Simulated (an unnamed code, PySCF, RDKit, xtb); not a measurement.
# Isomers of C3H6FNSi, a sample narrowed down, part 2 of 2

Which of a sample of isomers of C3H6FNSi is the most stable in the gas at 298.15 K, and what are its properties? The sample is small against all isomers, and the most stable one of this formula need not be in it.

xtb, the unnamed code and PySCF; isolated molecules.

## 12. The ranking

Energies in kcal/mol from c025a; G adds the thermal terms to the CCSD(T)/def2-SVP + MP2/def2-TZVPP - MP2/def2-SVP energy. The columns left of the relaxed level are at the tight-binding geometries.

| label | SMILES | spin | GFN2-xTB | HF/STO-3G | r2SCAN-D4/def2-SVP | r2SCAN-D4/def2-SVP, relaxed | HF/def2-SVP | MP2/def2-SVP | CCSD(T)/def2-SVP + MP2/def2-TZVPP - MP2/def2-SVP | G | share at equilibrium | T1 |
| --- | --- | --- | --- | --- | --- | --- | --- | --- | --- | --- | --- | --- |
| c025a | C=C(C=N)[SiH2]F | singlet | 0.0 | 0.0 | 0.0 | 0.0 | 0.0 | 0.0 | 0.0 | 0.0 | 100.0 % | 0.013 |
| c259a | C=N/C=C\[SiH2]F | singlet | -2.6 | 1.3 | 6.5 | 6.5 | 6.6 | 7.5 | 7.1 | 6.2 | < 0.1 % | 0.013 |
| c281a | C#CCN[SiH2]F | singlet | -9.7 | 3.4 | 16.9 | 14.9 | 9.5 | 9.3 | 9.3 | 9.3 | < 0.1 % | 0.012 |

Lowest found: c025a, `C=C(C=N)[SiH2]F`, a singlet. Bond lengths: C1–C2 1.348 Å, C2–C3 1.462 Å, C3–N5 1.281 Å, C2–Si6 1.881 Å, F4–Si6 1.638 Å, C1–H7 1.095 Å, C1–H8 1.098 Å, C3–H9 1.111 Å, N5–H10 1.025 Å, Si6–H11 1.485 Å, Si6–H12 1.485 Å. Some angles: C1–C2–C3 122.8°, C1–C2–Si6 123.2°, C3–C2–Si6 114.0°, C2–C3–N5 117.6°, C2–Si6–F4 104.5°, C2–C1–H7 121.2°, C2–C1–H8 121.6°, C2–C3–H9 118.1°, N5–C3–H9 124.2°, C3–N5–H10 112.0°.

```xyz
12

C    -0.5573   -1.9487   -0.5311
C    -0.5840   -0.6331   -0.2400
C     0.4763    0.2883   -0.6439
F    -3.0208   -1.0435    1.0467
N     0.3500    1.5202   -0.3145
Si   -1.9825    0.1808    0.7184
H    -1.3662   -2.6157   -0.2156
H     0.2732   -2.3969   -1.0929
H     1.3368   -0.1210   -1.2143
H     1.1393    2.0870   -0.6402
H    -2.7236    1.1796   -0.0935
H    -1.5327    0.7365    2.0203
```

## 13. Density, orbitals and dipole (PBE0/def2-SVPD)

Input file input.yaml:

```yaml
crystal:
  periodic: [false, false, false]
  atoms:
    - {symbol: C, position_ang: [-0.557266, -1.948703, -0.531147]}
    - {symbol: C, position_ang: [-0.583970, -0.633076, -0.240016]}
    - {symbol: C, position_ang: [0.476253, 0.288300, -0.643924]}
    - {symbol: F, position_ang: [-3.020764, -1.043503, 1.046652]}
    - {symbol: N, position_ang: [0.349965, 1.520167, -0.314526]}
    - {symbol: Si, position_ang: [-1.982477, 0.180770, 0.718382]}
    - {symbol: H, position_ang: [-1.366161, -2.615726, -0.215585]}
    - {symbol: H, position_ang: [0.273170, -2.396876, -1.092908]}
    - {symbol: H, position_ang: [1.336827, -0.121014, -1.214326]}
    - {symbol: H, position_ang: [1.139295, 2.087049, -0.640157]}
    - {symbol: H, position_ang: [-2.723578, 1.179621, -0.093532]}
    - {symbol: H, position_ang: [-1.532745, 0.736522, 2.020307]}
basis:
  gaussian:
    orbitals: def2-SVPD
hamiltonian:
  xc: pbe0
output: {forces: true, orbitals: {seedname: orbitals}}
```

Command:

```console
$ dft run input.yaml --threads 2 --pin off --max-ram 4350MiB --events-out events.jsonl --progress --plain --runs-dir runs
```

Standard output, shortened:

```text
Warning: RAYON_NUM_THREADS=2 ignored (pool sized by the plan → 2); use --threads N
Functional definition: PBE0
  name "PBE0"
[...]
1496 factors; their error is unknown
[...]
mean field -15274.73887001 eV, -561.3362998829 hartree, gradient 1.3e-5 eV, S^2 0.000000; 0 other end points of the search recorded, 0 dependent functions left out
[...]
reference -15274.73890754 eV, -561.3363012622 hartree; 27, 27 occupied and 148, 148 virtual orbitals, 1496 factors
[...]
Atom 7 at     0.273170    -2.396876    -1.092908 Å, force    -0.079692     0.039983     0.053228 eV/Å
Atom 8 at     1.336827    -0.121014    -1.214326 Å, force    -0.110768     0.114900     0.086309 eV/Å
Atom 9 at     1.139295     2.087049    -0.640157 Å, force    -0.200601    -0.061765     0.099905 eV/Å
Atom 10 at    -2.723578     1.179621    -0.093532 Å, force    -0.030859    -0.018664     0.006044 eV/Å
Atom 11 at    -1.532745     0.736522     2.020307 Å, force    -0.024777    -0.020959     0.017036 eV/Å
Dipole moment:     0.570363    -0.085518    -0.339221 e Å
```

Run time: 7.2 s. Hardware: 2 threads of Arm Neoverse V2, shared host; peak memory 0.45 GiB.

## 14. Electronic excitations (TD-PBE0/def2-SVPD)

An in-house driver calls PySCF's response routines at TD-PBE0/def2-SVPD; it has no typed input.

Standard output:

```text
coarse grid: 10752 points
cycle   1  E = -561.2032528798  dE =  4.508e-01  |g| = 5.660e-01  |ddm| = 5.165e+00
cycle   2  E = -561.1185121903  dE =  8.474e-02  |g| = 8.984e-01  |ddm| = 1.986e+00
cycle   3  E = -561.2656147266  dE = -1.471e-01  |g| = 9.987e-02  |ddm| = 1.225e+00
cycle   4  E = -561.2675546585  dE = -1.940e-03  |g| = 5.262e-02  |ddm| = 2.059e-01
cycle   5  E = -561.2681863624  dE = -6.317e-04  |g| = 1.600e-02  |ddm| = 1.058e-01
cycle   6  E = -561.2682400668  dE = -5.370e-05  |g| = 3.177e-03  |ddm| = 2.527e-02
cycle   7  E = -561.2682422505  dE = -2.184e-06  |g| = 1.176e-03  |ddm| = 5.407e-03
final grid: 100384 points
cycle   8  E = -561.3363416272  dE = -1.715e-05  |g| = 5.715e-03  |ddm| = 7.705e-02
cycle   9  E = -561.3363348082  dE =  6.819e-06  |g| = 7.760e-03  |ddm| = 2.209e-02
cycle  10  E = -561.3363499336  dE = -1.513e-05  |g| = 1.656e-03  |ddm| = 1.372e-02
cycle  11  E = -561.3363506618  dE = -7.282e-07  |g| = 2.036e-04  |ddm| = 2.385e-03
cycle  12  E = -561.3363506684  dE = -6.675e-09  |g| = 1.284e-04  |ddm| = 5.210e-04
cycle  13  E = -561.3363506723  dE = -3.836e-09  |g| = 2.845e-05  |ddm| = 2.055e-04
cycle  14  E = -561.3363506724  dE = -1.684e-10  |g| = 8.171e-06  |ddm| = 5.188e-05
converged SCF energy = -561.3363506724

Static polarisability (au): isotropic 71.923, principal 50.697 72.931 92.140

Singlet excitations
state   eV       nm        f      main configurations
  1   4.6499    266.6   0.00005   H-1->L 0.98
  2   5.9392    208.8   0.00236   H-3->L 0.97
  3   5.9832    207.2   0.37927   H->L 0.90
  4   6.4799    191.3   0.04169   H-2->L 0.94
  5   7.1198    174.1   0.00164   H-1->L+2 0.94
  6   7.2640    170.7   0.00527   H->L+1 0.96
  7   7.3350    169.0   0.06310   H->L+2 0.68, H-1->L+1 0.19
  8   7.4110    167.3   0.05183   H-1->L+1 0.55, H-1->L+3 0.19, H->L+2 0.13

Triplet excitations (Tamm-Dancoff, eV): 3.3346 4.0060 5.2005
```

The roots found:

| excited state | energy (eV) | strength |
| --- | --- | --- |
| 1 | 4.650 | 0.0001 |
| 2 | 5.939 | 0.0024 |
| 3 | 5.983 | 0.3793 |
| 4 | 6.480 | 0.0417 |
| 5 | 7.120 | 0.0016 |
| 6 | 7.264 | 0.0053 |
| 7 | 7.335 | 0.0631 |
| 8 | 7.411 | 0.0518 |

## 15. NMR shieldings (GIAO PBE0/pcSseg-1)

An in-house driver calls PySCF's response routines at GIAO PBE0/pcSseg-1; it has no typed input.

Standard output:

```text
coarse grid: 10752 points
cycle   1  E = -561.4668403059  dE =  4.961e-01  |g| = 6.125e-01  |ddm| = 3.183e+00
cycle   2  E = -561.3839778596  dE =  8.286e-02  |g| = 9.474e-01  |ddm| = 1.308e+00
cycle   3  E = -561.5340571224  dE = -1.501e-01  |g| = 1.067e-01  |ddm| = 8.214e-01
cycle   4  E = -561.5361895659  dE = -2.132e-03  |g| = 5.542e-02  |ddm| = 1.288e-01
cycle   5  E = -561.5368644817  dE = -6.749e-04  |g| = 1.647e-02  |ddm| = 6.319e-02
cycle   6  E = -561.5369165321  dE = -5.205e-05  |g| = 3.209e-03  |ddm| = 1.579e-02
cycle   7  E = -561.5369185368  dE = -2.005e-06  |g| = 1.351e-03  |ddm| = 3.484e-03
final grid: 100384 points
cycle   8  E = -561.5745347036  dE = -2.087e-05  |g| = 6.058e-03  |ddm| = 2.149e-02
cycle   9  E = -561.5745278805  dE =  6.823e-06  |g| = 8.036e-03  |ddm| = 1.397e-02
cycle  10  E = -561.5745434272  dE = -1.555e-05  |g| = 1.761e-03  |ddm| = 8.443e-03
cycle  11  E = -561.5745442234  dE = -7.961e-07  |g| = 2.592e-04  |ddm| = 1.643e-03
cycle  12  E = -561.5745442348  dE = -1.146e-08  |g| = 1.420e-04  |ddm| = 3.338e-04
cycle  13  E = -561.5745442394  dE = -4.530e-09  |g| = 3.532e-05  |ddm| = 1.282e-04
cycle  14  E = -561.5745442396  dE = -2.402e-10  |g| = 9.353e-06  |ddm| = 3.023e-05
converged SCF energy = -561.5745442396

GIAO shielding tensors (ppm)
atom      isotropic    diamagn.    paramagn.     s11        s22        s33       span
  0 C       33.602     252.614    -219.012    -93.622     29.794    164.634    258.256
  1 C       28.702     262.745    -234.043    -73.397     15.264    144.239    217.636
  2 C        2.293     251.914    -249.621   -101.939      1.769    107.048    208.987
  3 F      405.022     467.610     -62.587    381.829    416.424    416.814     34.985
  4 N      -95.983     322.227    -418.209   -432.269    -77.344    221.665    653.935
  5 Si     360.761     877.308    -516.547    319.773    335.925    426.585    106.812
  6 H       24.406      28.996      -4.591     20.623     23.655     28.940      8.317
  7 H       24.627      30.313      -5.686     20.970     24.904     28.007      7.037
  8 H       22.913      31.411      -8.498     21.713     21.754     25.274      3.561
  9 H       20.832      30.783      -9.951     13.101     24.287     25.108     12.008
 10 H       25.872      27.857      -1.986     22.343     25.039     30.233      7.890
 11 H       25.872      28.417      -2.545     22.343     25.040     30.233      7.890
```

Isotropic shieldings (absolute, not shifts):

| atoms | shielding (ppm) |
| --- | --- |
| C1 | 33.6 |
| C2 | 28.7 |
| C3 | 2.3 |
| F4 | 405.0 |
| N5 | -96.0 |
| Si6 | 360.8 |
| H7 | 24.41 |
| H8 | 24.63 |
| H9 | 22.91 |
| H10 | 20.83 |
| H11 | 25.87 |
| H12 | 25.87 |

## 16. The cation at the same geometry (PBE0/def2-SVPD)

Input file input.yaml:

```yaml
crystal:
  periodic: [false, false, false]
  atoms:
    - symbol: C
      position_ang: [-0.557266, -1.948703, -0.531147]
    - symbol: C
      position_ang: [-0.583970, -0.633076, -0.240016]
    - symbol: C
      position_ang: [0.476253, 0.288300, -0.643924]
    - symbol: F
      position_ang: [-3.020764, -1.043503, 1.046652]
    - symbol: N
      position_ang: [0.349965, 1.520167, -0.314526]
    - symbol: Si
      position_ang: [-1.982477, 0.180770, 0.718382]
    - symbol: H
      position_ang: [-1.366161, -2.615726, -0.215585]
    - symbol: H
      position_ang: [0.273170, -2.396876, -1.092908]
    - symbol: H
      position_ang: [1.336827, -0.121014, -1.214326]
    - symbol: H
      position_ang: [1.139295, 2.087049, -0.640157]
    - symbol: H
      position_ang: [-2.723578, 1.179621, -0.093532]
    - symbol: H
      position_ang: [-1.532745, 0.736522, 2.020307]
basis:
  gaussian:
    orbitals: def2-SVPD
hamiltonian:
  xc: pbe0
total_charge: 1
magnetization:
  spin_polarized: true
  initial_magnetization: 1
```

Command:

```console
$ dft run input.yaml --threads 2 --pin off --max-ram 4350MiB --events-out events.jsonl --progress --plain --runs-dir runs
```

Standard output, shortened:

```text
Warning: RAYON_NUM_THREADS=2 ignored (pool sized by the plan → 2); use --threads N
[... 2 set-up lines as earlier in the session ...]
[...]
1496 factors; their error is unknown
[...]
mean field -15264.75536224 eV, -560.9694127396 hartree, gradient 2.1e-6 eV, S^2 0.779130; 8 other end points of the search recorded, 0 dependent functions left out
reference -15264.75539965 eV, -560.9694141143 hartree; 27, 26 occupied and 148, 149 virtual orbitals, 1496 factors
Total energy: -15264.75539965 eV, -560.9694141143 hartree
```

It took 61 s on 2 threads of Arm Neoverse V2, shared host; peak memory 0.84 GiB.

Difference from the parent: 9.98 eV.

## 17. The anion at the same geometry (PBE0/def2-SVPD)

Input file input.yaml:

```yaml
crystal:
  periodic: [false, false, false]
  atoms:
    - {symbol: C, position_ang: [-0.557266, -1.948703, -0.531147]}
    - {symbol: C, position_ang: [-0.583970, -0.633076, -0.240016]}
    - {symbol: C, position_ang: [0.476253, 0.288300, -0.643924]}
    - {symbol: F, position_ang: [-3.020764, -1.043503, 1.046652]}
    - {symbol: "N", position_ang: [0.349965, 1.520167, -0.314526]}
    - {symbol: Si, position_ang: [-1.982477, 0.180770, 0.718382]}
    - {symbol: H, position_ang: [-1.366161, -2.615726, -0.215585]}
    - {symbol: H, position_ang: [0.273170, -2.396876, -1.092908]}
    - {symbol: H, position_ang: [1.336827, -0.121014, -1.214326]}
    - {symbol: H, position_ang: [1.139295, 2.087049, -0.640157]}
    - {symbol: H, position_ang: [-2.723578, 1.179621, -0.093532]}
    - {symbol: H, position_ang: [-1.532745, 0.736522, 2.020307]}
basis:
  gaussian: {orbitals: def2-SVPD}
total_charge: -1
scf: {lower_state_search: off}
hamiltonian: {xc: pbe0}
magnetization: {spin_polarized: true, initial_magnetization: 1}
```

Command:

```console
$ dft run input.yaml --threads 2 --pin off --max-ram 4350MiB --events-out events.jsonl --progress --plain --runs-dir runs
```

Standard output, shortened:

```text
Warning: RAYON_NUM_THREADS=2 ignored (pool sized by the plan → 2); use --threads N
[... 2 set-up lines as earlier in the session ...]
[...]
1496 factors; their error is unknown
[...]
mean field -15274.70284327 eV, -561.3349759247 hartree, gradient 5.2e-6 eV, S^2 0.762932; 0 other end points of the search recorded, 0 dependent functions left out
reference -15274.70288123 eV, -561.3349773196 hartree; 28, 27 occupied and 147, 148 virtual orbitals, 1496 factors
Total energy: -15274.70288123 eV, -561.3349773196 hartree
Checks for a lower state left out: stability, starts, cluster_reference, orbital_swaps, neighbouring_geometries, increment
```

It took 7.2 s on 2 threads of Arm Neoverse V2, shared host; peak memory 0.51 GiB.

Parent less the species with the added electron: -0.04 eV. The extra electron isn't bound at this geometry, so the number measures the basis, not the molecule.

## 18. The triplet at the same geometry (PBE0/def2-SVPD)

Input file input.yaml:

```yaml
crystal:
  periodic: [false, false, false]
  atoms:
    - symbol: C
      position_ang: [-0.557266, -1.948703, -0.531147]
    - symbol: C
      position_ang: [-0.583970, -0.633076, -0.240016]
    - symbol: C
      position_ang: [0.476253, 0.288300, -0.643924]
    - symbol: F
      position_ang: [-3.020764, -1.043503, 1.046652]
    - symbol: "N"
      position_ang: [0.349965, 1.520167, -0.314526]
    - symbol: Si
      position_ang: [-1.982477, 0.180770, 0.718382]
    - symbol: H
      position_ang: [-1.366161, -2.615726, -0.215585]
    - symbol: H
      position_ang: [0.273170, -2.396876, -1.092908]
    - symbol: H
      position_ang: [1.336827, -0.121014, -1.214326]
    - symbol: H
      position_ang: [1.139295, 2.087049, -0.640157]
    - symbol: H
      position_ang: [-2.723578, 1.179621, -0.093532]
    - symbol: H
      position_ang: [-1.532745, 0.736522, 2.020307]
basis:
  gaussian:
    orbitals: def2-SVPD
magnetization:
  spin_polarized: true
  initial_magnetization: 2
hamiltonian:
  xc: pbe0
```

Command:

```console
$ dft run input.yaml --threads 2 --pin off --max-ram 4350MiB --events-out events.jsonl --progress --plain --runs-dir runs
```

Standard output, shortened:

```text
Warning: RAYON_NUM_THREADS=2 ignored (pool sized by the plan → 2); use --threads N
[... 2 set-up lines as earlier in the session ...]
[...]
1496 factors; their error is unknown
[...]
mean field -15271.37862726 eV, -561.2128132396 hartree, gradient 8.1e-6 eV, S^2 2.018742; 4 other end points of the search recorded, 0 dependent functions left out
reference -15271.37866514 eV, -561.2128146317 hartree; 28, 26 occupied and 147, 149 virtual orbitals, 1496 factors
Total energy: -15271.37866514 eV, -561.2128146317 hartree
```

Run time: 15 s. Hardware: 2 threads of Arm Neoverse V2, shared host; peak memory 0.57 GiB.

It lies 3.36 eV above the singlet.

## 19. Results

The summary covers parts 1 to 2.

```
                                           quantity                                                                    value
                             lowest structure found                                                 C=C(C=N)[SiH2]F, singlet
                                      next finalist                       C=N/C=C\[SiH2]F, singlet, 6.2 kcal/mol higher in G
          share at equilibrium, among the finalists                                                                  100.0 %
                                             funnel  20 starts, 18 minima at GFN2-xTB, 7 screening runs, 3 relaxed, 3 ranked
                     dipole moment (PBE0/def2-SVPD)                                                                   3.21 D
                       HOMO energy (PBE0/def2-SVPD)                                                                 -8.04 eV
                       LUMO energy (PBE0/def2-SVPD)                                                                 -1.83 eV
                     HOMO–LUMO gap (PBE0/def2-SVPD)                                                                  6.22 eV
              lowest excitation (TD-PBE0/def2-SVPD)                                                      4.65 eV (f = 0.000)
       strongest of the states computed, same level                                                      5.98 eV (f = 0.379)
lowest triplet excitation, same level, Tamm-Dancoff                                                                  3.33 eV
                         vertical ionisation energy                                                                  9.98 eV
                         vertical electron affinity                       -0.04 eV (unbound: the value depends on the basis)
                      vertical triplet less singlet                                                                 +3.36 eV
```

In words: The search ends on `C=C(C=N)[SiH2]F`. Among the finalists first place is clear (6.2 kcal/mol); structures outside the list aren't covered. HF/STO-3G, r2SCAN-D4/def2-SVP, r2SCAN-D4/def2-SVP, relaxed, HF/def2-SVP and MP2/def2-SVP already put its bonding pattern lowest among the structures in one piece; GFN2-xTB favours the singlet C#CCN[SiH2]F (c281b, not a finalist). 2 minima inside the window were never screened. The search is not exhaustive (a finite list of starts, one conformer a finalist), so a lower isomer can't be ruled out. Only 7 drawn patterns were tried, so whole families of isomers are missing, and the result ranks this sample alone.
